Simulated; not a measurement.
# CsBa3H: from a guess to a relaxed structure, part 2 of 4

Where does this trial cell of CsBa3H go when cell and atoms are let free?

DFT PBE, scalar-relativistic, plane waves, PAW. Earlier steps stand in the parts before.

## Step 3: Rough relaxation on the coarse mesh

Input file input.yaml:

```yaml
crystal:
  lattice:
    - [5.40465033, 0.0, 0.0]
    - [0.0, 5.40465033, 0.0]
    - [0.0, 0.0, 5.40465033]
  atoms:
    - { symbol: Cs, position: [0.0, 0.0, 0.0] }
    - { symbol: Ba, position: [0.5, 0.0, 0.0] }
    - { symbol: Ba, position: [0.0, 0.5, 0.0] }
    - { symbol: Ba, position: [0.0, 0.0, 0.5] }
    - { symbol: H, position: [0.5, 0.5, 0.5] }
basis:
  ecutwfc: 420
kpoints:
  mp_grid: { grid: [4, 4, 4] }
hamiltonian:
  xc: pbe
scf:
  occupations: { method: gaussian, width: 0.1 }
  lower_state_search: "off"
output:
  forces: true
  stress: true
  eigenvalues: true
relax:
  adjacent_minimum: "off"
  f_tol: 0.04
  max_steps: 70
  cell: { stress_tol: 0.4 }
```

On the command line:

```
$ dft run input.yaml --threads 1 --pin off --max-ram 2048MiB --backend cpu --events-out ev --progress --plain --runs-dir out
```

Log:

```text
Warning: RAYON_NUM_THREADS=1 ignored (pool sized by the plan → 1); use --threads N
Engine: dft, aarch64-unknown-linux-gnu
Pseudopotentials: kind: paw
Pseudopotential: Cs, paw, valence charge 9, recommended cutoff 420 eV (normal), Cs.paw
Pseudopotential: Ba, paw, valence charge 10, recommended cutoff 420 eV (normal), Ba.paw
Pseudopotential: H, paw, valence charge 1, recommended cutoff 420 eV (normal), H.paw
Functional definition: PBE
  parameter kappa = 0.804
  parameter beta = 0.06672455060314922
  exchange = pbe_x(kappa = kappa, mu = beta*pi^2/3)
  correlation = pbe_c(beta = beta)
Crystal: 5 atoms, lattice volume = 157.871 Å³
Basis set: ecut = 420 eV, 3071 PW (Γ), exchange–correlation on 80×80×80 points (8 copies of the dense FFT grid, shifted against one another)
Bands: 25, of which v1, the nominal top of the filled ones, is band 20 counted from 1 (19 counted from 0)
Symmetry: 48 space group operations
Space group: Pm-3m (ITA 221), of the structure as read, at distance tolerance 5.4e-5 Å
k-points: 10 of 64
Non-local potential: Cs, projectors of the file, l = 0: 3, l = 1: 2, l = 2: 2, l = 3: 2
Non-local potential: Ba, projectors of the file, l = 0: 3, l = 1: 2, l = 2: 2, l = 3: 2
Non-local potential: H, projectors of the file, l = 0: 2, l = 1: 1
PAW form: soft (Blöchl's): semilocal exchange-correlation on the pseudo side does not see the compensation charge
PAW one-centre angular grid: Cs, 194 points (default); XC on 64 Gauss nodes
PAW one-centre angular grid: Ba, 194 points (default); XC on 64 Gauss nodes
PAW one-centre angular grid: H, 110 points (default); XC on 64 Gauss nodes
Initial density: superposition of atomic densities (neutral atoms: chi_scale 0, normalization atom), corrected by the library's trained network
Initial wavefunctions: pseudopotential atomic-orbital guess
Functional: x = pbe(κ = 0.804, μ = 0.2195149727645171), c = pbe(β = 0.06672455060314922)
SCF iter   1: F=—  HF=-23525.189154 eV  |F-HF|=—  |Δ(HF+E_count)|=         —  Δρ=2.29e-2  dr2=1.38e0  ethr=1.77e-3  ⟨swp⟩=10.0  Hψ=1632  notcnv=0
preconditioner: auto → Kerker (q_TF=auto, 2.170 Å⁻¹)  [metal: Δε(μ)=0.091 eV  Ē_g=11.041 eV  σ=0.100 eV  W_gap=0.42  n_scr=26 (ndim 8)  ℏωp=16.3 eV  f_vac=0.000  D(μ)=3.25/eV (n_scr^D=18)]
SCF iter   2: F=—  HF=-23524.888123 eV  |F-HF|=—  |Δ(HF+E_count)|=   3.01e-1  Δρ=1.21e-2  dr2=4.52e-1  ethr=1.77e-3  ⟨swp⟩=2.4  Hψ=449  notcnv=0  defer=4
preconditioner: auto → Resta (q_TF=auto, 2.170 Å⁻¹)  ε∞=3.2  [insulator: Δε(μ)=0.144 eV  Ē_g=10.937 eV  σ=0.100 eV  W_gap=0.68  n_scr=26 (ndim 8)  ℏωp=16.3 eV  f_vac=0.000  D(μ)=2.75/eV (n_scr^D=18)  ε∞_Penn≈3.2]
SCF iter   3: F=—  HF=-23524.769117 eV  |F-HF|=—  |Δ(HF+E_count)|=   1.19e-1  Δρ=1.83e-3  dr2=6.65e-3  ethr=1.13e-3  ⟨swp⟩=3.7  Hψ=478  notcnv=0  defer=4
SCF iter   4: F=—  HF=-23524.769889 eV  |F-HF|=—  |Δ(HF+E_count)|=   7.72e-4  Δρ=7.64e-4  dr2=1.15e-3  ethr=1.66e-5  ⟨swp⟩=2.6  Hψ=446  notcnv=0  defer=4
SCF iter   5: F=—  HF=-23524.770206 eV  |F-HF|=—  |Δ(HF+E_count)|=   3.17e-4  Δρ=1.26e-4  dr2=2.56e-5  ethr=2.88e-6  ⟨swp⟩=2.8  Hψ=426  notcnv=0  defer=4
SCF iter   6: F=—  HF=-23524.770188 eV  |F-HF|=—  |Δ(HF+E_count)|=   1.79e-5  Δρ=2.38e-5  dr2=8.69e-7  ethr=6.40e-8  ⟨swp⟩=2.6  Hψ=444  notcnv=0  defer=4
SCF iter   7: F=-23524.770189 eV  HF=-23524.770189 eV  |F-HF|=1.90e-9  |Δ(HF+E_count)|=   7.35e-7  Δρ=4.91e-6  dr2=8.68e-8  ethr=2.50e-10  ⟨swp⟩=9.3  Hψ=1499  notcnv=0
SCF 1 converged in 7 iterations: F = -23524.770189 eV  dr2 = 8.68e-8
relax step   1: F+E_penalty+E_count = -23524.77018890 eV  Δ(F+E_penalty+E_count) = +0.000e0 eV  max|allowed force component| = 2.393e-29 eV/Å  Δτ_max = 0.0000 Å  P = +23.557 GPa  Ω = 157.871 Å³  (7 SCF iters, dr2 threshold 1.00e-7 eV, accepted)
Crystal: 5 atoms, lattice volume = 182.104 Å³
Basis set: ecut = 420 eV, 3575 PW (Γ), exchange–correlation on 80×80×80 points (8 copies of the dense FFT grid, shifted against one another)
Initial density: handed on by an earlier stage of this run
Initial wavefunctions: those handed on with the density
iter 1 solved again at ethr=2.03e-3 eV; its pass at ethr=3.10e-3 eV (dr2=8.13e-1 eV) is discarded
SCF iter   1: F=—  HF=-23527.555018 eV  |F-HF|=—  |Δ(HF+E_count)|=         —  Δρ=9.73e-3  dr2=8.15e-1  ethr=2.03e-3  ⟨swp⟩=1.0  Hψ=1799  notcnv=0
preconditioner: auto → Kerker (q_TF=auto, 2.119 Å⁻¹)  [metal: Δε(μ)=0.063 eV  Ē_g=10.683 eV  σ=0.100 eV  W_gap=0.33  n_scr=26 (ndim 8)  ℏωp=15.2 eV  f_vac=0.000  D(μ)=8.31/eV (n_scr^D=80)]
SCF iter   2: F=—  HF=-23527.428431 eV  |F-HF|=—  |Δ(HF+E_count)|=   1.27e-1  Δρ=5.37e-3  dr2=3.01e-1  ethr=2.03e-3  ⟨swp⟩=1.2  Hψ=252  notcnv=0
SCF iter   3: F=—  HF=-23527.363965 eV  |F-HF|=—  |Δ(HF+E_count)|=   6.45e-2  Δρ=1.65e-3  dr2=1.96e-2  ethr=7.53e-4  ⟨swp⟩=3.1  Hψ=443  notcnv=0  defer=3
SCF iter   4: F=—  HF=-23527.362729 eV  |F-HF|=—  |Δ(HF+E_count)|=   1.24e-3  Δρ=5.97e-4  dr2=1.31e-3  ethr=4.91e-5  ⟨swp⟩=2.0  Hψ=419  notcnv=0  defer=3
SCF iter   5: F=—  HF=-23527.362997 eV  |F-HF|=—  |Δ(HF+E_count)|=   2.68e-4  Δρ=1.69e-4  dr2=7.11e-5  ethr=3.27e-6  ⟨swp⟩=2.1  Hψ=411  notcnv=0  defer=3
SCF iter   6: F=—  HF=-23527.362971 eV  |F-HF|=—  |Δ(HF+E_count)|=   2.61e-5  Δρ=3.18e-5  dr2=3.79e-6  ethr=1.78e-7  ⟨swp⟩=2.0  Hψ=442  notcnv=0  defer=3
SCF iter   7: F=-23527.362972 eV  HF=-23527.362972 eV  |F-HF|=9.53e-8  |Δ(HF+E_count)|=   1.14e-6  Δρ=6.76e-6  dr2=1.13e-7  ethr=1.25e-9  ⟨swp⟩=11.5  Hψ=1662  notcnv=0
SCF 2 converged in 7 iterations: F = -23527.362972 eV  dr2 = 1.13e-7
relax step   2: F+E_penalty+E_count = -23527.36297250 eV  Δ(F+E_penalty+E_count) = -2.593e0 eV  max|allowed force component| = 2.110e-30 eV/Å  Δτ_max = 0.0000 Å  P = +12.037 GPa  Ω = 182.104 Å³  energy of the carried Pulay correction = -1.818e-3 eV  (7 SCF iters, dr2 threshold 5.00e-7 eV, accepted)
Crystal: 5 atoms, lattice volume = 208.697 Å³
Basis set: ecut = 420 eV, 4067 PW (Γ), exchange–correlation on 80×80×80 points (8 copies of the dense FFT grid, shifted against one another)
iter 1 solved again at ethr=1.61e-3 eV; its pass at ethr=3.10e-3 eV (dr2=6.43e-1 eV) is discarded
SCF iter   1: F=—  HF=-23528.914656 eV  |F-HF|=—  |Δ(HF+E_count)|=         —  Δρ=8.31e-3  dr2=6.47e-1  ethr=1.61e-3  ⟨swp⟩=1.1  Hψ=1853  notcnv=0
preconditioner: auto → Kerker (q_TF=auto, 2.072 Å⁻¹)  [metal: Δε(μ)=0.028 eV  Ē_g=1.969 eV  σ=0.100 eV  W_gap=0.16  n_scr=26 (ndim 8)  ℏωp=7.3 eV  f_vac=0.000  D(μ)=9.15/eV (n_scr^D=80)]
SCF iter   2: F=—  HF=-23528.818825 eV  |F-HF|=—  |Δ(HF+E_count)|=   9.58e-2  Δρ=4.42e-3  dr2=2.46e-1  ethr=1.61e-3  ⟨swp⟩=1.5  Hψ=310  notcnv=0
SCF iter   3: F=—  HF=-23528.770157 eV  |F-HF|=—  |Δ(HF+E_count)|=   4.87e-2  Δρ=1.44e-3  dr2=2.21e-2  ethr=6.14e-4  ⟨swp⟩=3.1  Hψ=537  notcnv=0  defer=2
SCF iter   4: F=—  HF=-23528.768376 eV  |F-HF|=—  |Δ(HF+E_count)|=   1.78e-3  Δρ=5.80e-4  dr2=2.02e-3  ethr=5.51e-5  ⟨swp⟩=2.1  Hψ=392  notcnv=0  defer=2
SCF iter   5: F=—  HF=-23528.768762 eV  |F-HF|=—  |Δ(HF+E_count)|=   3.85e-4  Δρ=1.44e-4  dr2=5.12e-5  ethr=5.06e-6  ⟨swp⟩=2.2  Hψ=428  notcnv=0  defer=2
SCF iter   6: F=—  HF=-23528.768725 eV  |F-HF|=—  |Δ(HF+E_count)|=   3.68e-5  Δρ=3.36e-5  dr2=2.42e-6  ethr=1.28e-7  ⟨swp⟩=2.2  Hψ=459  notcnv=0  defer=2
SCF iter   7: F=-23528.768729 eV  HF=-23528.768729 eV  |F-HF|=1.46e-7  |Δ(HF+E_count)|=   4.15e-6  Δρ=5.35e-6  dr2=6.72e-8  ethr=1.25e-9  ⟨swp⟩=12.4  Hψ=1696  notcnv=0
SCF 3 converged in 7 iterations: F = -23528.768729 eV  dr2 = 6.72e-8
relax step   3: F+E_penalty+E_count = -23528.76872921 eV  Δ(F+E_penalty+E_count) = -1.406e0 eV  max|allowed force component| = 1.246e-30 eV/Å  Δτ_max = 0.0000 Å  P = +5.657 GPa  Ω = 208.697 Å³  energy of the carried Pulay correction = -3.539e-3 eV  (7 SCF iters, dr2 threshold 5.00e-7 eV, accepted)
Crystal: 5 atoms, lattice volume = 237.761 Å³
Basis set: ecut = 420 eV, 4697 PW (Γ), exchange–correlation on 80×80×80 points (8 copies of the dense FFT grid, shifted against one another)
iter 1 solved again at ethr=1.28e-3 eV; its pass at ethr=3.10e-3 eV (dr2=5.13e-1 eV) is discarded
SCF iter   1: F=—  HF=-23529.558433 eV  |F-HF|=—  |Δ(HF+E_count)|=         —  Δρ=7.32e-3  dr2=5.16e-1  ethr=1.28e-3  ⟨swp⟩=1.4  Hψ=1825  notcnv=0
preconditioner: auto → Kerker (q_TF=auto, 2.027 Å⁻¹)  [metal: Δε(μ)=0.033 eV  Ē_g=1.738 eV  σ=0.100 eV  W_gap=0.18  n_scr=26 (ndim 8)  ℏωp=6.8 eV  f_vac=0.001  D(μ)=9.57/eV (n_scr^D=80)]
SCF iter   2: F=—  HF=-23529.482083 eV  |F-HF|=—  |Δ(HF+E_count)|=   7.64e-2  Δρ=3.59e-3  dr2=1.88e-1  ethr=1.28e-3  ⟨swp⟩=2.2  Hψ=343  notcnv=0
SCF iter   3: F=—  HF=-23529.447834 eV  |F-HF|=—  |Δ(HF+E_count)|=   3.42e-2  Δρ=1.34e-3  dr2=2.60e-2  ethr=4.71e-4  ⟨swp⟩=2.3  Hψ=428  notcnv=0
SCF iter   4: F=—  HF=-23529.446120 eV  |F-HF|=—  |Δ(HF+E_count)|=   1.71e-3  Δρ=5.45e-4  dr2=1.86e-3  ethr=6.51e-5  ⟨swp⟩=2.6  Hψ=400  notcnv=0
SCF iter   5: F=—  HF=-23529.446756 eV  |F-HF|=—  |Δ(HF+E_count)|=   6.36e-4  Δρ=2.32e-4  dr2=1.36e-4  ethr=4.65e-6  ⟨swp⟩=2.2  Hψ=474  notcnv=0
SCF iter   6: F=—  HF=-23529.446741 eV  |F-HF|=—  |Δ(HF+E_count)|=   1.45e-5  Δρ=5.07e-5  dr2=8.73e-6  ethr=3.40e-7  ⟨swp⟩=2.1  Hψ=447  notcnv=0  defer=2
SCF iter   7: F=—  HF=-23529.446753 eV  |F-HF|=—  |Δ(HF+E_count)|=   1.22e-5  Δρ=1.40e-5  dr2=9.24e-7  ethr=2.18e-8  ⟨swp⟩=2.8  Hψ=515  notcnv=0  defer=2
SCF iter   8: F=-23529.446754 eV  HF=-23529.446754 eV  |F-HF|=3.19e-8  |Δ(HF+E_count)|=   4.97e-7  Δρ=4.80e-6  dr2=1.01e-7  ethr=1.25e-9  ⟨swp⟩=10.8  Hψ=1457  notcnv=0
SCF 4 converged in 8 iterations: F = -23529.446754 eV  dr2 = 1.01e-7
relax step   4: F+E_penalty+E_count = -23529.44675400 eV  Δ(F+E_penalty+E_count) = -6.780e-1 eV  max|allowed force component| = 2.514e-30 eV/Å  Δτ_max = 0.0000 Å  P = +2.257 GPa  Ω = 237.761 Å³  energy of the carried Pulay correction = -5.161e-3 eV  (8 SCF iters, dr2 threshold 5.00e-7 eV, accepted)
Crystal: 5 atoms, lattice volume = 270.252 Å³
Basis set: ecut = 420 eV, 5257 PW (Γ), exchange–correlation on 80×80×80 points (8 copies of the dense FFT grid, shifted against one another)
iter 1 solved again at ethr=9.05e-4 eV; its pass at ethr=3.10e-3 eV (dr2=3.62e-1 eV) is discarded
SCF iter   1: F=—  HF=-23529.771943 eV  |F-HF|=—  |Δ(HF+E_count)|=         —  Δρ=5.91e-3  dr2=3.66e-1  ethr=9.05e-4  ⟨swp⟩=1.3  Hψ=1791  notcnv=0
preconditioner: auto → LDOS  [metal: Δε(μ)=0.079 eV  Ē_g=1.542 eV  σ=0.100 eV  W_gap=0.42  n_scr=32 (ndim 8)  ℏωp=6.4 eV  f_vac=0.011  D(μ)=11.16/eV (n_scr^D=80)  β→1.0]
SCF iter   2: F=—  HF=-23529.674331 eV  |F-HF|=—  |Δ(HF+E_count)|=   9.76e-2  Δρ=4.93e-3  dr2=1.08e-1  ethr=9.05e-4  ⟨swp⟩=2.8  Hψ=449  notcnv=0
SCF iter   3: F=—  HF=-23529.699265 eV  |F-HF|=—  |Δ(HF+E_count)|=   2.49e-2  Δρ=1.46e-3  dr2=3.66e-2  ethr=2.69e-4  ⟨swp⟩=2.1  Hψ=474  notcnv=0
SCF iter   4: F=—  HF=-23529.697103 eV  |F-HF|=—  |Δ(HF+E_count)|=   2.16e-3  Δρ=8.35e-4  dr2=5.81e-3  ethr=9.15e-5  ⟨swp⟩=1.9  Hψ=299  notcnv=0
SCF iter   5: F=—  HF=-23529.696613 eV  |F-HF|=—  |Δ(HF+E_count)|=   4.90e-4  Δρ=2.88e-4  dr2=4.11e-4  ethr=1.45e-5  ⟨swp⟩=2.7  Hψ=431  notcnv=0
SCF iter   6: F=—  HF=-23529.696914 eV  |F-HF|=—  |Δ(HF+E_count)|=   3.02e-4  Δρ=1.40e-4  dr2=2.34e-4  ethr=1.03e-6  ⟨swp⟩=2.1  Hψ=447  notcnv=0
SCF iter   7: F=—  HF=-23529.696868 eV  |F-HF|=—  |Δ(HF+E_count)|=   4.60e-5  Δρ=6.56e-5  dr2=4.09e-5  ethr=5.84e-7  ⟨swp⟩=1.9  Hψ=297  notcnv=0
SCF iter   8: F=—  HF=-23529.696870 eV  |F-HF|=—  |Δ(HF+E_count)|=   2.07e-6  Δρ=2.89e-5  dr2=4.77e-6  ethr=1.02e-7  ⟨swp⟩=2.1  Hψ=435  notcnv=0
SCF iter   9: F=-23529.696870 eV  HF=-23529.696870 eV  |F-HF|=3.48e-8  |Δ(HF+E_count)|=   3.58e-7  Δρ=5.50e-6  dr2=1.59e-7  ethr=1.25e-9  ⟨swp⟩=9.8  Hψ=1753  notcnv=0
SCF 5 converged in 9 iterations: F = -23529.696870 eV  dr2 = 1.59e-7
relax step   5: F+E_penalty+E_count = -23529.69686995 eV  Δ(F+E_penalty+E_count) = -2.501e-1 eV  max|allowed force component| = 3.422e-30 eV/Å  Δτ_max = 0.0000 Å  P = +0.418 GPa  Ω = 270.252 Å³  energy of the carried Pulay correction = -6.722e-3 eV  (9 SCF iters, dr2 threshold 5.00e-7 eV, accepted)
Crystal: 5 atoms, lattice volume = 282.419 Å³
Basis set: ecut = 420 eV, 5497 PW (Γ), exchange–correlation on 80×80×80 points (8 copies of the dense FFT grid, shifted against one another)
iter 1 solved again at ethr=7.64e-5 eV; its pass at ethr=3.10e-3 eV (dr2=3.06e-2 eV) is discarded
SCF iter   1: F=—  HF=-23529.715827 eV  |F-HF|=—  |Δ(HF+E_count)|=         —  Δρ=1.70e-3  dr2=3.13e-2  ethr=7.64e-5  ⟨swp⟩=2.3  Hψ=1730  notcnv=0
preconditioner: auto → Kerker (q_TF=auto, 1.970 Å⁻¹)  [metal: Δε(μ)=0.058 eV  Ē_g=1.442 eV  σ=0.100 eV  W_gap=0.31  n_scr=32 (ndim 8)  ℏωp=6.2 eV  f_vac=0.000  D(μ)=11.33/eV (n_scr^D=80)]
SCF iter   2: F=—  HF=-23529.711850 eV  |F-HF|=—  |Δ(HF+E_count)|=   3.98e-3  Δρ=8.62e-4  dr2=1.13e-2  ethr=7.64e-5  ⟨swp⟩=1.7  Hψ=257  notcnv=0
SCF iter   3: F=—  HF=-23529.710098 eV  |F-HF|=—  |Δ(HF+E_count)|=   1.75e-3  Δρ=3.38e-4  dr2=2.56e-3  ethr=2.83e-5  ⟨swp⟩=1.7  Hψ=265  notcnv=0
SCF iter   4: F=—  HF=-23529.709963 eV  |F-HF|=—  |Δ(HF+E_count)|=   1.34e-4  Δρ=1.91e-4  dr2=1.85e-4  ethr=6.40e-6  ⟨swp⟩=3.0  Hψ=472  notcnv=0
SCF iter   5: F=—  HF=-23529.710247 eV  |F-HF|=—  |Δ(HF+E_count)|=   2.83e-4  Δρ=1.18e-4  dr2=7.12e-5  ethr=4.64e-7  ⟨swp⟩=2.2  Hψ=454  notcnv=0
SCF iter   6: F=—  HF=-23529.710228 eV  |F-HF|=—  |Δ(HF+E_count)|=   1.82e-5  Δρ=1.68e-5  dr2=1.62e-6  ethr=1.78e-7  ⟨swp⟩=2.4  Hψ=490  notcnv=0
SCF iter   7: F=-23529.710231 eV  HF=-23529.710231 eV  |F-HF|=1.23e-7  |Δ(HF+E_count)|=   2.50e-6  Δρ=5.79e-6  dr2=1.73e-7  ethr=1.09e-9  ⟨swp⟩=10.4  Hψ=1605  notcnv=0
SCF 6 converged in 7 iterations: F = -23529.710231 eV  dr2 = 1.73e-7
relax step   6: F+E_penalty+E_count = -23529.71023102 eV  Δ(F+E_penalty+E_count) = -1.336e-2 eV  max|allowed force component| = 2.886e-29 eV/Å  Δτ_max = 0.0000 Å  P = -0.035 GPa  Ω = 282.419 Å³  energy of the carried Pulay correction = -7.249e-3 eV  (7 SCF iters, dr2 threshold 4.37e-7 eV, accepted)
Basis set: ecut = 420 eV, 5497 PW (Γ), exchange–correlation on 90×90×90 points (8 copies of the dense FFT grid, shifted against one another)
Initial wavefunctions: pseudopotential atomic-orbital guess (no wavefunctions were taken with the density)
iter 1 solved again at ethr=3.78e-6 eV; its pass at ethr=3.10e-3 eV (dr2=1.51e-3 eV) is discarded
SCF iter   1: F=—  HF=-23529.805096 eV  |F-HF|=—  |Δ(HF+E_count)|=         —  Δρ=1.16e-3  dr2=8.11e-4  ethr=3.78e-6  ⟨swp⟩=3.4  Hψ=2257  notcnv=0
preconditioner: auto → Kerker (q_TF=auto, 1.970 Å⁻¹)  [metal: Δε(μ)=0.028 eV  Ē_g=1.427 eV  σ=0.100 eV  W_gap=0.15  n_scr=32 (ndim 8)  ℏωp=6.2 eV  f_vac=0.000  D(μ)=10.94/eV (n_scr^D=80)]
SCF iter   2: F=—  HF=-23529.808387 eV  |F-HF|=—  |Δ(HF+E_count)|=   3.29e-3  Δρ=5.85e-4  dr2=1.41e-4  ethr=2.03e-6  ⟨swp⟩=2.0  Hψ=273  notcnv=0
SCF iter   3: F=—  HF=-23529.809629 eV  |F-HF|=—  |Δ(HF+E_count)|=   1.24e-3  Δρ=1.05e-4  dr2=4.78e-6  ethr=3.54e-7  ⟨swp⟩=2.1  Hψ=409  notcnv=0
SCF iter   4: F=—  HF=-23529.809742 eV  |F-HF|=—  |Δ(HF+E_count)|=   1.13e-4  Δρ=7.88e-6  dr2=1.17e-7  ethr=1.20e-8  ⟨swp⟩=2.0  Hψ=423  notcnv=0
SCF iter   5: F=—  HF=-23529.809706 eV  |F-HF|=—  |Δ(HF+E_count)|=   3.56e-5  Δρ=1.52e-6  dr2=9.74e-9  ethr=2.92e-10  ⟨swp⟩=3.1  Hψ=495  notcnv=0
SCF iter   6: F=-23529.809706 eV  HF=-23529.809706 eV  |F-HF|=2.33e-10  |Δ(HF+E_count)|=   5.80e-9  Δρ=3.90e-7  dr2=1.11e-9  ethr=8.00e-12  ⟨swp⟩=6.9  Hψ=1151  notcnv=0
SCF 7 converged in 6 iterations: F = -23529.809706 eV  dr2 = 1.11e-9
relax step   7: F+E_penalty+E_count = -23529.80970634 eV  Δ(F+E_penalty+E_count) = -9.948e-2 eV  max|allowed force component| = 1.930e-29 eV/Å  Δτ_max = 0.0000 Å  P = +0.356 GPa  Ω = 282.419 Å³  stress off target by 3.56e-1 GPa  SCF on the basis re-selected at this cell (its energy is not comparable with the rows above)  (6 SCF iters)
basis re-selected at this cell: Δ(F+E_penalty+E_count) = -9.948e-2 eV, ΔP = +0.391 GPa vs the last step (what re-selecting the basis moved, of the pressure what is left beyond the Pulay correction that the steps carried, after the strain that the cell walked since its last selection, with what the two solves' SCF thresholds leave and, on support functions, any second-order correction that the steps lacked; it is no measure of the basis error at this ecutwfc). The dense FFT grid was sized anew with the basis: this SCF ran on 45×45×45 points, the steps before it on 40×40×40, so part of this shift can come from that change (see relax.cell in the input reference). This SCF's stress stands 3.56e-1 GPa from its target on what of the cell is left free (relax.cell.stress_tol is 4.00e-1 GPa) and its largest allowed force component is 1.93e-29 eV/Å (relax.f_tol is 4.00e-2 eV/Å): within both
SCF converged after 6 iterations
Free energy (F): -23529.809706 eV
Harris-Foulkes:  -23529.809706 eV  (|F-HF|=2.33e-10)
Internal energy: -23529.755013 eV  (E = F + TS)
E sigma→0 (E₀):  -23529.782360 eV
Entropy (-TS):   -0.054693 eV (-10.939 meV/atom)
Fermi energy:    4.577063 eV
--- Per-component energies (eV) ---
  E_band       = -365.853561
  E_kinetic    = 662.065024
  E_local      = -2002.677647  (includes V_loc(G=0)·N_el)
  E_nonlocal   = 203.415811
  E_hartree    = 720.628615
  E_xc         = -684.413765
  E_vxc        = -541.597840  (∫ρ·V_xc dr)
  E_paw        = -20744.786593  (= ΣΔE_a)
  E_vpaw       = -128.314093  (= ΣTr[D̂ρ^β])
  E_aug_tail   = -0.000943  (compensation charges beyond the density's cutoff)
  E_ewald      = -1683.985514
  E_smearing   = -0.054693  (= −TS)
  E_closure    = -0.000000  (closes the sum)
  Σ components = -23529.809706   (vs F -23529.809706, Δ=0.00e0)
--- Forces (eV/Å), atoms counted from 1 ---
  atom   1  Cs    -0.00000000     0.00000000     0.00000000
  atom   2  Ba     0.00000000    -0.00000000     0.00000000
  atom   3  Ba     0.00000000    -0.00000000    -0.00000000
  atom   4  Ba     0.00000000     0.00000000    -0.00000000
  atom   5  H      0.00000000    -0.00000000     0.00000000
  max |Σ_I F_I| component: 2.80e-29 eV/Å
--- Stress (GPa, compression-positive) ---
        0.356250       0.000000       0.000000
        0.000000       0.356250       0.000000
        0.000000       0.000000       0.356250
  P = ⅓ Tr σ = 0.3563 GPa (3.563 kbar)
--- Band table (eV; the first three rows and the last of 10) ---
  k-point 0: bands = ["-24.5878", "-24.5428", "-24.5428", "-18.9594", "-10.3311", "-10.3311", "-10.3311", "-9.6942", "-9.6942", "-9.6942", "-9.6870", "-9.6870", "-9.6870", "-5.3458", "-5.3458", "-5.3458", "2.3535", "3.7268", "3.7268", "3.7268", "4.3463", "4.7029", "4.7029", "5.5098", "5.5098"]
  k-point 1: bands = ["-24.5817", "-24.5472", "-24.5428", "-18.9760", "-10.3197", "-10.3197", "-10.1332", "-9.7032", "-9.7032", "-9.7007", "-9.6957", "-9.6898", "-9.6898", "-5.7350", "-5.3575", "-5.3575", "2.5931", "3.7673", "4.0124", "4.0124", "4.1155", "4.9456", "4.9469", "5.5502", "5.7252"]
  k-point 2: bands = ["-24.5729", "-24.5541", "-24.5428", "-18.9924", "-10.3078", "-10.3078", "-9.8679", "-9.7559", "-9.7150", "-9.7150", "-9.6971", "-9.6903", "-9.6903", "-6.1320", "-5.3692", "-5.3692", "2.9805", "3.6376", "3.8108", "4.4275", "4.4275", "5.2438", "5.4303", "5.5621", "5.7078"]
  k-point 9: bands = ["-24.5541", "-24.5541", "-24.5541", "-19.0586", "-9.8788", "-9.8788", "-9.8446", "-9.8124", "-9.8124", "-9.8124", "-9.6194", "-9.6194", "-9.6194", "-6.1990", "-6.1990", "-6.1990", "3.0971", "4.7621", "4.7621", "4.7621", "5.4665", "5.4665", "5.4665", "5.8385", "5.8385"]
--- Relaxed structure (6 steps of the walk, 6 accepted, 1 SCFs on fresh bases) ---
  F+E_penalty+E_count = -23529.80970634 eV   max|allowed force component| = 1.930e-29 eV/Å   (the final SCF, on the basis selected at the relaxed cell)
  cell:  # Å, volume = 282.4188 Å³
    - [6.560916884997322, -5.392603844284261e-33, 6.933347799794048e-33]
    - [-2.3111159332646834e-33, 6.560916884997322, 0.0]
    - [6.933347799794048e-33, 0.0, 6.560916884997322]
  atoms:
    - { symbol: Cs, position: [3.089526907069546e-33, -5.386776056732129e-34, 1.912394586844289e-34] }
    - { symbol: Ba, position: [0.49999999999999994, 4.6800215355071886e-34, -4.929464307704202e-35] }
    - { symbol: Ba, position: [-1.0797308567959212e-33, 0.49999999999999994, -4.929464307705219e-35] }
    - { symbol: Ba, position: [-9.936137092517289e-34, 1.0868577931444195e-34, 0.49999999999999994] }
    - { symbol: H, position: [0.49999999999999994, 0.49999999999999994, 0.49999999999999994] }
```

Run time: 26 s. Hardware: 1 thread of Arm Neoverse V2, shared host; peak memory 0.47 GiB.

Relaxation path:

| step | E - E(step 1) (eV/cell) | largest force component (eV/Å) | pressure (GPa) | volume (Å³) |
| --- | --- | --- | --- | --- |
| 1 | 0.0000 | 0.0000 | 23.56 | 157.87 |
| 2 | -2.5928 | 0.0000 | 12.04 | 182.10 |
| 3 | -3.9985 | 0.0000 | 5.66 | 208.70 |
| 4 | -4.6766 | 0.0000 | 2.26 | 237.76 |
| 5 | -4.9267 | 0.0000 | 0.42 | 270.25 |
| 6 | -4.9400 | 0.0000 | -0.04 | 282.42 |
| 7 | -5.0395 | 0.0000 | 0.36 | 282.42 |

Step 1 is the start. Step 7 repeats the geometry before it on a plane-wave basis chosen anew for that cell, so its energy need not be comparable with the rows above.

|  | before | after | change |
| --- | --- | --- | --- |
| a (Å) | 5.405 | 6.561 | +21.4 % |
| b (Å) | 5.405 | 6.561 | +21.4 % |
| c (Å) | 5.405 | 6.561 | +21.4 % |
| volume (Å³/atom) | 31.57 | 56.48 | +78.9 % |
| shortest distance (Å) | 2.702 | 3.280 | +21.4 % |
| space group (0.01 Å) | Pm-3m | Pm-3m | same |

Forces and stress were held to the start's 48 operations: a distortion of lower symmetry was not tested.

(Continued in part 3 of 4.)
